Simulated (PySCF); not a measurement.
# C3H3AgO (Ag(CO)(vinyl)) at 6 levels

Wanted: a comparison of 6 runs (HF/STO-3G, HF/3-21G, PBE0/def2-SVP, wB97X/def2-SVP, BP86/def2-TZVP, TPSS/def2-TZVP) of C3H3AgO (Ag(CO)(vinyl)). 

Program for the calculation: PySCF 2.14.0.

2 further runs of the same task are left out: 2 set aside as unsound or not needed.

## Step 1: Starting point

The species is C3H3AgO (8 atoms), meant as a singlet with charge 0. As SMILES, `C=[CH][Ag]<-[C-]#[O+]`. The shape comes from GFN2-xTB, which is rough for such elements, and wasn't checked as a minimum. This is one conformer, not always the lowest.

Bond lengths: Ag1–C2 2.023 Å, C2–O3 1.143 Å, Ag1–C4 2.128 Å, C4–C5 1.332 Å, C4–H6 1.103 Å, C5–H7 1.081 Å, C5–H8 1.086 Å. Angles: Ag1–C2–O3 130.1°, C2–Ag1–C4 134.5°, Ag1–C4–C5 132.4°, Ag1–C4–H6 114.5°, C5–C4–H6 113.1°, C4–C5–H7 123.6°, C4–C5–H8 121.8°, H7–C5–H8 114.7°.

## Step 2: Energy and gradient at HF/STO-3G (run 1)

input.py

```python
# Ag(CO)(vinyl)
import pyscf.grad
from pyscf import gto

molecule = gto.Mole()
molecule.atom = '''
Ag    -1.196234     1.161879     2.283734
C     -1.489066    -0.318324     5.797018
O     -0.841930    -2.234015     6.558483
C      0.159682    -0.203826    -1.248013
C      0.790737     0.960264    -3.388090
H      0.430215    -2.269882    -1.329649
H      0.650198     2.979210    -3.659814
H      1.496399    -0.075306    -5.013670
'''
molecule.verbose = 3
molecule.max_memory = 1860
molecule.unit = 'bohr'
molecule.charge = 0
molecule.basis = 'sto-3g'
molecule.build()

calc0 = molecule.RHF()
calc0.conv_tol = 1e-10
calc0.kernel()
if not calc0.converged:
    calc0 = calc0.newton().run(calc0.mo_coeff, calc0.mo_occ)

e_tot = calc0.e_tot
print('E = %.10f Eh' % e_tot)
grad = calc0.Gradients().kernel()
calc0.analyze()
```

Command:

```sh
$ OMP_NUM_THREADS=1 python input.py
```

Standard output:

```text
converged SCF energy = -5334.26723926301
E = -5334.2672392630 Eh
--------------- RHF gradients ---------------
         x                y                z
0 Ag    -0.0167587964     0.0693347788    -0.0346561026
1 C    -0.0011388039    -0.0664126088     0.1073022477
2 O    -0.0054153715     0.0257075794    -0.0205511314
3 C     0.0158097279    -0.0273601583    -0.0310236089
4 C     0.0057234158     0.0142363222    -0.0210791679
5 H     0.0018489640    -0.0112747949    -0.0013964027
6 H    -0.0000872037    -0.0009333588     0.0007098721
7 H     0.0000180678    -0.0032977597     0.0006942937
----------------------------------------------
**** MO energy ****
MO #1   energy= -904.083869667971  occ= 2
MO #2   energy= -132.077128938137  occ= 2
MO #3   energy= -124.484773500787  occ= 2
MO #4   energy= -124.483864194792  occ= 2
MO #5   energy= -124.483143763121  occ= 2
MO #6   energy= -24.6312338560893  occ= 2
MO #7   energy= -21.6645402966704  occ= 2
MO #8   energy= -21.6560555663008  occ= 2
MO #9   energy= -21.6544242771786  occ= 2
MO #10  energy= -20.4844298750474  occ= 2
MO #11  energy= -13.9854326952602  occ= 2
MO #12  energy= -13.9829012009347  occ= 2
MO #13  energy= -13.9808838457601  occ= 2
MO #14  energy= -13.9807945812615  occ= 2
MO #15  energy= -13.9778687527359  occ= 2
MO #16  energy= -11.1797530920972  occ= 2
MO #17  energy= -10.9472046746421  occ= 2
MO #18  energy= -10.9164563334977  occ= 2
MO #19  energy= -3.67086160603073  occ= 2
MO #20  energy= -2.52143783945377  occ= 2
MO #21  energy= -2.50894891403688  occ= 2
MO #22  energy= -2.50829390957074  occ= 2
MO #23  energy= -1.4989638819599   occ= 2
MO #24  energy= -0.905390628039501 occ= 2
MO #25  energy= -0.758940979810206 occ= 2
MO #26  energy= -0.659540852694121 occ= 2
MO #27  energy= -0.61401569469984  occ= 2
MO #28  energy= -0.597688299181766 occ= 2
MO #29  energy= -0.558288135110995 occ= 2
MO #30  energy= -0.514552162095557 occ= 2
MO #31  energy= -0.4429911792869   occ= 2
MO #32  energy= -0.303870363770365 occ= 2
MO #33  energy= -0.292210361953349 occ= 2
MO #34  energy= -0.273187127307364 occ= 2
MO #35  energy= -0.270420139115195 occ= 2
MO #36  energy= -0.24839522421774  occ= 2
MO #37  energy= -0.239695585191559 occ= 2
MO #38  energy= -0.205305919878355 occ= 2
MO #39  energy= 0.174633670327767  occ= 0
MO #40  energy= 0.195736667699505  occ= 0
MO #41  energy= 0.218032581915916  occ= 0
MO #42  energy= 0.301206946492054  occ= 0
MO #43  energy= 0.419324776938442  occ= 0
MO #44  energy= 0.451959919747627  occ= 0
MO #45  energy= 0.577379581543918  occ= 0
MO #46  energy= 0.696106957113602  occ= 0
MO #47  energy= 0.757899263085537  occ= 0
MO #48  energy= 0.950196277508912  occ= 0
MO #49  energy= 0.970666339901087  occ= 0
MO #50  energy= 1.07595879903055   occ= 0
 ** Mulliken atomic charges  **
charge of    0Ag =      0.50020
charge of    1C =     -0.02970
charge of    2O =     -0.00526
charge of    3C =     -0.37475
charge of    4C =     -0.10717
charge of    5H =     -0.00072
charge of    6H =      0.01015
charge of    7H =      0.00724
Dipole moment(X, Y, Z, Debye): -1.25064,  0.39541,  4.09418
```

Wall time 12 s (1 thread of Intel Xeon at 2.50GHz (Skylake/Cascade Lake), shared host); peak memory 0.13 GiB.

## Step 3: Energy and gradient at HF/3-21G (run 2)

input.xyz

```xyz
8

Ag    -0.633020     0.614840     1.208500
C     -0.787980    -0.168450     3.067650
O     -0.445530    -1.182190     3.470600
C      0.084500    -0.107860    -0.660420
C      0.418440     0.508150    -1.792900
H      0.227660    -1.201170    -0.703620
H      0.344070     1.576530    -1.936690
H      0.791860    -0.039850    -2.653120
```

job.py

```python
from pyscf import gto

system = gto.M(
    atom='input.xyz',
    max_memory=1860,
    spin=0,
    verbose=3,
    basis='3-21g',
)

myscf = system.RHF()
myscf.conv_tol = 1e-10
myscf.kernel()
if not myscf.converged:
    myscf = myscf.newton().run(myscf.mo_coeff, myscf.mo_occ)

e_final = myscf.e_tot
print('E = %.10f Eh' % e_final)
grad = myscf.nuc_grad_method().kernel()
myscf.analyze()
```

Command:

```sh
$ OMP_NUM_THREADS=1 python job.py
```

Standard output:

```text
converged SCF energy = -5362.55551588856
[... 15 lines left out ...]
MO #6   energy= -25.9478434823006  occ= 2
[... 8 lines left out ...]
MO #15  energy= -14.7077375719348  occ= 2
[... 8 lines left out ...]
MO #24  energy= -0.966335153305682 occ= 2
[... 8 lines left out ...]
MO #33  energy= -0.549699064889456 occ= 2
[... 8 lines left out ...]
MO #42  energy= 0.105283954505729  occ= 0
[... 8 lines left out ...]
MO #51  energy= 0.413751814102814  occ= 0
[... 8 lines left out ...]
MO #60  energy= 1.12123048428937   occ= 0
[... 8 lines left out ...]
MO #69  energy= 1.64755927705917   occ= 0
[... 8 lines left out ...]
MO #78  energy= 3.37750437122085   occ= 0
[... 9 lines left out ...]
Dipole moment(X, Y, Z, Debye): -1.75821,  1.39776,  4.57734
```

Run time: 12 s. Hardware: 1 thread of Intel Xeon at 2.50GHz (Skylake/Cascade Lake), shared host; peak memory 0.15 GiB.

Runs 3 to 5 aren't shown in full; the table further down has their settings and results.

## Step 4: Energy and gradient at TPSS/def2-TZVP (core potential) (run 6)

run.py

```python
import pyscf.grad
from pyscf import gto, dft

system = gto.M(
    atom='''
Ag  -0.633020   0.614840   1.208500
C   -0.787980  -0.168450   3.067650
O   -0.445530  -1.182190   3.470600
C    0.084500  -0.107860  -0.660420
C    0.418440   0.508150  -1.792900
H    0.227660  -1.201170  -0.703620
H    0.344070   1.576530  -1.936690
H    0.791860  -0.039850  -2.653120
''',
    charge=0,
    spin=0,
    verbose=3,
    max_memory=1860,
    ecp={'Ag': 'def2-svp'},
    basis='def2-tzvp',
)

myscf = dft.RKS(system)
myscf.xc = 'tpss'
myscf.conv_tol = 1e-10
myscf.grids.level = 5
myscf.kernel()
if not myscf.converged:
    myscf = myscf.newton().run(myscf.mo_coeff, myscf.mo_occ)

e_final = myscf.e_tot
print('Final energy', e_final)
grad = myscf.Gradients().kernel()
myscf.analyze()
```

Command:

```sh
$ OMP_NUM_THREADS=1 python run.py
```

Standard output:

```text
converged SCF energy = -338.336641668477
[... 15 lines left out ...]
MO #6   energy= -2.26862128810747  occ= 2
[... 21 lines left out ...]
MO #28  energy= -0.0155549052633432 occ= 0
[... 21 lines left out ...]
MO #50  energy= 0.39350765715922   occ= 0
[... 21 lines left out ...]
MO #72  energy= 0.926691238625403  occ= 0
[... 21 lines left out ...]
MO #94  energy= 1.74678148499622   occ= 0
[... 21 lines left out ...]
MO #116 energy= 2.47588152385268   occ= 0
[... 21 lines left out ...]
MO #138 energy= 3.06727626510989   occ= 0
[... 21 lines left out ...]
MO #160 energy= 4.33368819164189   occ= 0
[... 21 lines left out ...]
MO #182 energy= 110.751578394174   occ= 0
[... 9 lines left out ...]
Dipole moment(X, Y, Z, Debye): -0.73913,  0.72039,  1.78009
```

Wall time 5.8 min (1 thread of Intel Xeon at 2.50GHz (Skylake/Cascade Lake), shared host); peak memory 2.5 GiB.

## Step 5: Overview of the runs

```csv
run,level,core potential,integration grid,energy (Eh),dipole moment (D),HOMO energy (eV),LUMO energy (eV),wall time
1,HF/STO-3G,–,–,-5334.267239,4.30,-5.59,4.75,12 s
2,HF/3-21G,–,–,-5362.555516,5.10,-8.09,1.27,12 s
3,PBE0/def2-SVP (core potential),def2-svp,5,-337.862685,2.66,-6.55,-1.94,78 s
4,wB97X/def2-SVP (core potential),def2-svp,5,-338.058290,3.42,-8.66,0.15,2.2 min
5,BP86/def2-TZVP (core potential),def2-svp,5,-338.475114,1.83,-5.88,-2.96,4 min
6,TPSS/def2-TZVP (core potential),def2-svp,5,-338.336642,2.06,-5.74,-2.72,5.8 min
```

## Step 6: Summary of results

| quantity | value |
| --- | --- |
| run 6: total energy | -338.33664 Eh |
| run 6: dipole moment | 2.06 D |
| run 6: HOMO energy | -5.74 eV |
| run 6: LUMO energy | -2.72 eV |
| run 6: HOMO–LUMO gap | 3.02 eV |
| run 6: largest force on an atom | 0.876 eV/Å |

The dipole moment (its size) runs from 1.83 D (BP86/def2-TZVP) to 5.10 D (HF/3-21G). The two ends differ in method and basis and core potential. The HOMO–LUMO gap runs from 2.92 eV (BP86/def2-TZVP) to 10.34 eV (HF/STO-3G). Totals of different functionals can't be ranked against each other. Some runs of one species differ in core potentials or relativity; totals across that change don't compare. In run 1 the basis is minimal, so the values are rough. In runs 1, 2 relativity is left out where basis or elements ask for it. All runs together took 14 min, the longest 5.8 min.
